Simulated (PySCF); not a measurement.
# C5H8O4: the cost of one run

Computed with PySCF 2.14.0 and routines of our own; the level stands in each step. Atoms count from 0.

## Step 1: The system as given

17 atoms, charge 0, multiplicity 1; geometry from: GFN2-xTB.

## Step 2: Magnetic properties: GIAO BHandHLYP/pcSseg-1

The job: settings as JSON, then the geometry in Å.

```
{"job": {"kind": "mag", "xc": "BHandHLYP", "basis": "pcSseg-1", "isotopologues": 0}, "charge": 0, "multiplicity": 1}
C     -2.957858    -0.551243     0.081149
C     -1.920880     0.514985    -0.246228
C     -0.577030     0.188301     0.347018
O     -0.348446    -0.600186     1.215823
O      0.390594     0.959982    -0.228439
C      1.692915     0.766427     0.219196
O      2.220973    -0.400419    -0.401337
C      3.402419    -0.811494     0.033489
O      4.071536    -0.278520     0.865435
H     -3.033153    -0.684741     1.156895
H     -3.930422    -0.263119    -0.308654
H     -2.671924    -1.503089    -0.358849
H     -1.801785     0.642745    -1.322692
H     -2.223799     1.481006     0.166063
H      2.273696     1.644405    -0.083762
H      1.729908     0.637732     1.311128
H      3.676255    -1.730742    -0.507760
```

Method: GIAO BHandHLYP/pcSseg-1 magnetisability, rotational g tensor and spin-rotation constants, non-relativistic, gas phase.

The run is started by

```bash
$ OMP_NUM_THREADS=1 python excited_run.py task.json out
```

One launch serves the whole session: the jobs run in the order shown.

Q: Estimate the wall time and peak memory of this first job on 1 thread of Arm Neoverse N1, shared host.

About 59 s, with a peak of 0.93 GiB.
